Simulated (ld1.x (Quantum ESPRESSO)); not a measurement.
# Rb: generating and testing a PAW potential

Task: generate the file, and judge it by its errors in other configurations, its logarithmic derivatives, its ghosts and its cutoff.

Program: ld1.x (Quantum ESPRESSO) 7.5. Reference atom: PBE, scalar-relativistic, spherical and spin-unpolarised. All values are calculated.

## 1. The design

The settings as typed:

```json
{
 "element": "rubidium (Rb, Z = 37)",
 "type": "PAW",
 "frozen core": "[Ar] 3d10",
 "valence charge": "9",
 "reference configuration": "4s2 4p6 4d0 5s0 5p0 (charge +1)",
 "partial waves": "4s (bound): rcut 2.00, rcutus 2.60 bohr; 5s (bound, empty): rcut 2.00, rcutus 2.60 bohr; 4p (bound): rcut 3.40, rcutus 3.60 bohr; 5p (bound, empty): rcut 3.40, rcutus 3.60 bohr; 4d (bound, empty): rcut 3.60, rcutus 4.00 bohr; 4d channel at 0.9 Ry: rcut 3.60, rcutus 4.00 bohr",
 "local potential": "all-electron potential smoothed inside 3.92 bohr (lloc = -1)",
 "core correction": "not asked for",
 "augmentation charge": "BESSEL, radius 1.70 bohr"
}
```

The outer shells as boxes (Hund's rule for the drawing; the calculation is spin-unpolarised):

```
[Ar] core
3d [↑↓][↑↓][↑↓][↑↓][↑↓]
4s [↑↓]
4p [↑↓][↑↓][↑↓]
4d [  ][  ][  ][  ][  ]
5s [  ]
5p [  ][  ][  ]
```

## 2. Generation

File Rb.in:

```
 &input
   title='Rb', zed=37., rel=1, dft='PBE', iswitch=3,
   config='[Kr] 4d0 5s0 5p0',
   nld=3, rlderiv=4.35, eminld=-5.0, emaxld=5.0, deld=0.02
 /
 &inputp
   pseudotype=3, lpaw=.true., tm=.true., lloc=-1, rcloc=3.92,
   nlcc=.false.,
   which_augfun='BESSEL', rmatch_augfun=1.70,
   file_pseudopw='Rb.UPF', file_wfcaegen='ae.wfc', file_wfcncgen='nc.wfc', file_beta='beta', file_chi='chi', file_wfcusgen='us.wfc'
 /
6
4S  1  0   2.00   0.00  2.00  2.60  0.0
5S  2  0   0.00   0.00  2.00  2.60  0.0
4P  2  1   6.00   0.00  3.40  3.60  0.0
5P  3  1   0.00   0.00  3.40  3.60  0.0
4D  3  2   0.00   0.00  3.60  4.00  0.0
4D  3  2   0.00   0.90  3.60  4.00  0.0
 &test
   configts(1)='4s2 4p6 4d0 5s0 5p0'
 /
```

On the command line:

```sh
$ ld1.x < Rb.in > Rb.out
```

The output, Rb.out (without the banner and most projector matrices):

```text
     Program LD1 v.7.5
     --------------------------- All-electron run ----------------------------

     Rb
     scalar relativistic calculation

     atomic number is 37.00
     dft =PBE   lsd =0 sic =0 latt =0  beta=0.20 tr2=1.0E-14
     Exchange-correlation= PBE
                           (   1   4   3   4   0   0   0)
     mesh =1219 r(mesh) = 100.89517 a.u. xmin = -7.00 dx = 0.01250
     1 Ry =  13.60569312 eV, c = 137.03599908

     n l     nl                  e(Ry)          e(Ha)          e(eV)
     1 0     1S 1( 2.00)     -1105.3909      -552.6954    -15039.6092
     2 0     2S 1( 2.00)      -148.0280       -74.0140     -2014.0231
     2 1     2P 1( 6.00)      -131.2708       -65.6354     -1786.0298
     3 0     3S 1( 2.00)       -22.3276       -11.1638      -303.7826
     3 1     3P 1( 6.00)       -16.9530        -8.4765      -230.6567
     4 0     4S 1( 2.00)        -2.7658        -1.3829       -37.6307
     4 1     4P 1( 6.00)        -1.5913        -0.7956       -21.6504
     3 2     3D 1(10.00)        -8.0660        -4.0330      -109.7435
     4 2     4D 1( 0.00)        -0.2750        -0.1375        -3.7416
     5 0     5S 1( 0.00)        -0.4445        -0.2222        -6.0474
     5 1     5P 1( 0.00)        -0.2643        -0.1322        -3.5966

     final scf error:  4.7E-15 reached in  39 iterations

     Etot =   -5962.091956 Ry,   -2981.045978 Ha,  -81118.393519 eV

     Ekin =    6106.177693 Ry,    3053.088847 Ha,   83078.779849 eV
     Encl =  -14353.429123 Ry,   -7176.714561 Ha, -195288.351904 eV
     Eh   =    2486.279532 Ry,    1243.139766 Ha,   33827.556326 eV
     Exc  =    -201.120058 Ry,    -100.560029 Ha,   -2736.377790 eV

     normalization and overlap integrals

     s(1S/1S) =  1.000000  <r> =   0.0403  <r2> =    0.0022  r(max) =   0.0264
     s(2S/2S) =  1.000000  <r> =   0.1778  <r2> =    0.0373  r(max) =   0.1498
     s(2P/2P) =  1.000000  <r> =   0.1551  <r2> =    0.0294  r(max) =   0.1196
     s(3S/3S) =  1.000000  <r> =   0.5105  <r2> =    0.2994  r(max) =   0.4500
     s(3P/3P) =  1.000000  <r> =   0.5187  <r2> =    0.3145  r(max) =   0.4444
     s(4S/4S) =  1.000000  <r> =   1.4534  <r2> =    2.4084  r(max) =   1.2543
     s(4P/4P) =  1.000000  <r> =   1.7144  <r2> =    3.4047  r(max) =   1.4213
     s(3D/3D) =  1.000000  <r> =   0.5253  <r2> =    0.3382  r(max) =   0.3922
     s(4D/4D) =  1.000000  <r> =   3.6665  <r2> =   16.6145  r(max) =   2.6224
     s(5S/5S) =  1.000000  <r> =   4.2902  <r2> =   20.8132  r(max) =   3.7681
     s(5P/5P) =  1.000000  <r> =   5.5869  <r2> =   35.6427  r(max) =   4.7783

     ------------------------ End of All-electron run ------------------------

     --------------------- Generating PAW atomic setup --------------------

      Generating local potential from pseudized AE potential:
      Matching radius rcloc =   3.9200

      Local pseudo, rcloc= 3.912 Estimated cut-off energy=     4.09 Ry

      Computing core charge for PAW:

       r > 0.93 : true rho core
       r < 0.93 : rho core = a sin(br)/r    a=  13.85  b=   2.91

      Integrated core pseudo-charge :   5.70
      Wfc-us  4S rcutus= 2.622  Estimated cut-off energy=     8.11 Ry
      Wfc-us  5S rcutus= 2.622  Estimated cut-off energy=    16.72 Ry
      Wfc-us  4P rcutus= 3.629  Estimated cut-off energy=     6.70 Ry
      Wfc-us  5P rcutus= 3.629  Estimated cut-off energy=    12.76 Ry
      Wfc-us  4D rcutus= 4.011  Estimated cut-off energy=     7.09 Ry
      Wfc-us  4D rcutus= 4.011  Estimated cut-off energy=     6.68 Ry

     Required augmentation: BESSEL   radius:    1.700000
     Suggested rho cutoff for augmentation:  33.78 Ry

     Estimated PAW energy = -239.549881 Ryd

     The PAW screened D coefficients
    -8.78801    -4.29683     0.00000     0.00000     0.00000     0.00000
    -4.29683    -3.53034     0.00000     0.00000     0.00000     0.00000
     0.00000     0.00000    -2.44149    -1.91923     0.00000     0.00000
     0.00000     0.00000    -1.91923    -4.74044     0.00000     0.00000
     0.00000     0.00000     0.00000     0.00000    -0.56373    -0.11529
     0.00000     0.00000     0.00000     0.00000    -0.11529     0.12742

     The PAW descreened D coefficients (US)
    -6.22840    -1.69660     0.00000     0.00000     0.00000     0.00000
    -1.69660    -1.37675     0.00000     0.00000     0.00000     0.00000
     0.00000     0.00000    -3.96346    -1.07543     0.00000     0.00000
     0.00000     0.00000    -1.07543    -2.07810     0.00000     0.00000
     0.00000     0.00000     0.00000     0.00000    -0.88268    -0.50244
     0.00000     0.00000     0.00000     0.00000    -0.50244    -0.22957

     ------------------- End of pseudopotential generation -------------------

     [... the all-electron block is printed once more ...]


     Computing logarithmic derivative in   4.35076
     Computing logarithmic derivative in   4.35076
     Computing the partial wave expansion
     R is outside the sphere for l=    0 j= 0.00
     R is outside the sphere for l=    0 j= 0.00
     R is outside the sphere for l=    1 j= 0.00
     R is outside the sphere for l=    1 j= 0.00
     R is outside the sphere for l=    2 j= 0.00
     R is outside the sphere for l=    2 j= 0.00

     ---------------------- Testing the pseudopotential ----------------------

     Rb
     scalar relativistic calculation

     atomic number is 37.00   valence charge is  9.00
     dft = SLA  PW   PBX  PBC   lsd =0 sic =0 latt =0  beta=0.20 tr2=1.0E-14
     mesh =1219 r(mesh) = 100.89517 xmin = -7.00 dx = 0.01250

     n l     nl             e AE (Ry)        e PS (Ry)    De AE-PS (Ry)
     1 0     4S   1( 2.00)       -2.76580       -2.76580       -0.00000
     2 1     4P   1( 6.00)       -1.59127       -1.59127       -0.00000
     3 2     4D   1( 0.00)       -0.27500       -0.27500       -0.00000
     2 0     5S   1( 0.00)       -0.44447       -0.44447        0.00000
     3 1     5P   1( 0.00)       -0.26435       -0.26435       -0.00000

     eps = 4.4E-19  iter =  4

     Etot =   -5962.091956 Ry,   -2981.045978 Ha,  -81118.393519 eV
     Etotps =  -239.549881 Ry,    -119.774941 Ha,   -3259.242170 eV

     Ekin =      74.992596 Ry,      37.496298 Ha,    1020.326253 eV
     Encl =    -148.491687 Ry,     -74.245844 Ha,   -2020.332330 eV
     Ehrt =      35.069269 Ry,      17.534634 Ha,     477.141706 eV
     Ecxc =    -201.120059 Ry,    -100.560029 Ha,   -2736.377799 eV

     ---------------------- End of pseudopotential test ----------------------
```

It took 1.6 s on 1 thread of Neoverse-N1, shared host. This counts the later configuration tests of the new file too.

Partial waves on a coarse radial grid (AE all-electron, PS pseudo):

```csv
r (bohr),4s AE,4s PS,4d AE,4d PS
0.200,0.0457,0.2499,-0.1300,0.0007
0.400,-0.4777,0.4789,-0.1651,0.0054
0.600,-0.0513,0.6688,-0.0639,0.0176
0.800,0.4894,0.8061,0.0676,0.0397
1.000,0.8199,0.8839,0.1878,0.0728
1.200,0.9410,0.9023,0.2861,0.1164
1.400,0.9224,0.8680,0.3616,0.1686
1.600,0.8293,0.7925,0.4170,0.2262
1.800,0.7071,0.6907,0.4560,0.2856
2.000,0.5819,0.5778,0.4822,0.3425
2.200,0.4673,0.4673,0.4984,0.3934
2.400,0.3686,0.3689,0.5071,0.4351
2.600,0.2871,0.2871,0.5100,0.4660
2.800,0.2213,0.2213,0.5086,0.4853
3.000,0.1694,0.1694,0.5037,0.4939
3.200,0.1288,0.1288,0.4960,0.4934
3.400,0.0976,0.0976,0.4859,0.4860
3.600,0.0735,0.0735,0.4736,0.4741
3.800,0.0552,0.0552,0.4595,0.4597
4.000,0.0413,0.0413,0.4439,0.4439
4.200,0.0308,0.0308,0.4270,0.4270
4.400,0.0229,0.0229,0.4092,0.4092
4.600,0.0170,0.0170,0.3907,0.3907
4.800,0.0126,0.0126,0.3720,0.3720
5.000,0.0093,0.0093,0.3532,0.3532
5.200,0.0069,0.0069,0.3345,0.3345
```

## 3. Configuration tests

File Rb.test.in:

```
 &input
   title='Rb', zed=37., rel=1, dft='PBE', iswitch=2,
   config='[Kr] 4d0 5s0 5p0'
 /
 &test
   file_pseudo='Rb.UPF', nconf=8,
   configts(1)='4s2 4p6 4d0 5s0 5p0',
   configts(2)='4s2 4p6 4d0 5s1 5p0',
   configts(3)='4s2 4p6 4d0 5s0.5 5p0',
   configts(4)='4s2 4p6 4d0 5s0 5p1',
   configts(5)='4s2 4p5 4d0 5s1 5p0',
   configts(6)='4s2 4p6 4d1 5s0 5p0',
   configts(7)='4s1 4p6 4d0 5s1 5p0',
   configts(8)='4s2 4p6 4d0.5 5s0.5 5p0'
 /
```

On the command line:

```sh
$ ld1.x < Rb.test.in > Rb.test.out
```

Rb.test.out, the pseudopotential blocks:

```text
     ---------------------- Testing the pseudopotential ----------------------

     Rb
     scalar relativistic calculation

     atomic number is 37.00   valence charge is  9.00
     dft =SLA  PW   PBX  PBC   lsd =0 sic =0 latt =0  beta=0.20 tr2=1.0E-14
     mesh =1219 r(mesh) = 100.89517 xmin = -7.00 dx = 0.01250

     n l     nl             e AE (Ry)        e PS (Ry)    De AE-PS (Ry)
     1 0     4S   1( 2.00)       -2.76580       -2.76580       -0.00000
     2 1     4P   1( 6.00)       -1.59127       -1.59127       -0.00000
     3 2     4D   1( 0.00)       -0.27500       -0.27500       -0.00000
     2 0     5S   1( 0.00)       -0.44447       -0.44447        0.00000
     3 1     5P   1( 0.00)       -0.26435       -0.26435       -0.00000

     eps = 1.3E-19  iter =  4

     Etot =   -5962.091956 Ry,   -2981.045978 Ha,  -81118.393519 eV
     Etotps =  -239.549881 Ry,    -119.774941 Ha,   -3259.242170 eV

     Ekin =      74.992596 Ry,      37.496298 Ha,    1020.326253 eV
     Encl =    -148.491687 Ry,     -74.245844 Ha,   -2020.332330 eV
     Ehrt =      35.069269 Ry,      17.534634 Ha,     477.141706 eV
     Ecxc =    -201.120059 Ry,    -100.560029 Ha,   -2736.377799 eV

     ---------------------- End of pseudopotential test ----------------------
```

7 tests gave no usable energy difference (4s2 4p6 4d0 5s1 5p0; 4s2 4p6 4d0 5s0.5 5p0; 4s2 4p6 4d0 5s0 5p1; 4s2 4p5 4d0 5s1 5p0; others); the test run stopped with "negative rho".

## 4. Scattering by logarithmic derivatives

Taken from the files of the generation run. The phase is arctan(r·u′/u) with u = r·R, unwrapped, with energies in Ry. A pole is an energy at which the radial function vanishes at the test radius. The pseudo phase is shifted by a multiple of π to meet the all-electron one at the reference energy. Levels narrower than the energy grid can be missing from the poles. The last column is the largest difference on the grid between −1 and +1 Ry.

```tsv
channel	radius (bohr)	reference (Ry)	poles AE	poles PS	window around the reference with phases within 0.05 rad (Ry)	largest difference near zero (rad)
s	4.35	-0.44	-2.77, 0.22, 3.31	-2.77, 0.23, 3.80	below 1.1	0.024
p	4.35	-0.26	-1.58, 0.78, 4.01	-1.58, 0.83	below 1.5	0.016
d	4.35	-0.28	-0.03, 1.96	-0.03, 2.06	below 2.6	0.006
```

Phases (rad) along the scan:

```csv
E (Ry),s AE,s PS,d AE,d PS
-5.00,1.460,1.460,1.465,1.465
-4.48,1.453,1.453,1.458,1.459
-3.96,1.444,1.444,1.451,1.451
-3.44,1.432,1.432,1.441,1.441
-2.92,1.414,1.414,1.429,1.429
-2.40,-1.744,-1.744,1.412,1.412
-1.88,-1.780,-1.780,1.387,1.388
-1.36,-1.851,-1.851,1.345,1.346
-0.84,-2.101,-2.100,1.242,1.244
-0.32,-4.240,-4.239,-0.244,-0.243
0.20,-4.707,-4.704,-1.752,-1.749
0.72,-4.855,-4.844,-2.724,-2.718
1.24,-5.128,-5.054,-4.485,-4.482
1.76,-7.151,-6.562,-4.674,-4.664
2.28,-7.687,-7.601,-4.766,-4.741
2.80,-7.797,-7.752,-4.876,-4.804
3.32,-7.854,-7.816,-5.363,-4.886
3.84,-7.902,-7.857,-7.531,-5.078
4.36,-7.962,-7.892,-7.747,-6.298
4.88,-8.093,-7.930,-7.817,-7.502
```

## 5. Cutoff and ghost test in a Bessel basis

This step uses the generator's waves and projectors in a separate script. Basis: spherical Bessel functions vanishing at 20 bohr, q² up to the cutoff; potential fixed at the reference.

All-electron valence levels (Ry): 4s -2.7658, 5s -0.4445, 4p -1.5913, 5p -0.2643, 4d -0.2750. The lowest levels of each channel (Ry) by cutoff; the last column sums, over occupied levels, occupation times the distance from the level at 400 Ry. A positive value at high cutoff is not a bound level.

```csv
cutoff (Ry),s #1,s #2,p #1,p #2,d #1,f #1,Σ f·Δε (mRy)
8,-2.7653,-0.4159,-1.5911,-0.2472,-0.2748,-0.0444,1.8
10,-2.7654,-0.4346,-1.5912,-0.2623,-0.2749,-0.0444,1.0
12,-2.7656,-0.4424,-1.5913,-0.2634,-0.2749,-0.0444,0.6
15,-2.7657,-0.4441,-1.5913,-0.2640,-0.2749,-0.0444,0.2
400,-2.7658,-0.4444,-1.5913,-0.2642,-0.2749,-0.0444,0.0
```

The sum stays within 10 mRy from 8 Ry and within 1 mRy from 10 Ry. The sum leaves out empty levels, which can need more. Ghost test: no level below the all-electron spectrum of its channel (s, p, d, f tested).

## 6. What came out

```
                                                quantity                        value
               cutoffs for 10 and 1 mRy, occupied levels               8 Ry and 10 Ry
                                            bound ghosts                   none found
                                     configuration tests  no usable energy difference
largest phase difference near zero energy, channels read                    0.024 rad
         lowest eigenvalue of the overlap (Bessel basis)                    0.038 (p)
```

What this shows: The test run broke off, so later configurations gave nothing; no test gave an energy difference. The potential is soft on the atom at that tolerance: the looser tolerance needs 8 Ry. The slowest occupied level is 4s: taken alone it needs 8 Ry to come within 1 mRy, against 6 Ry or less for 4p. That counts occupied waves only; other projectors can need more. The Bessel-basis test finds no level below the valence levels. Near zero energy the phases of the channels with partial waves agree within 0.024 rad. All of this concerns the isolated atom, not yet a solid.
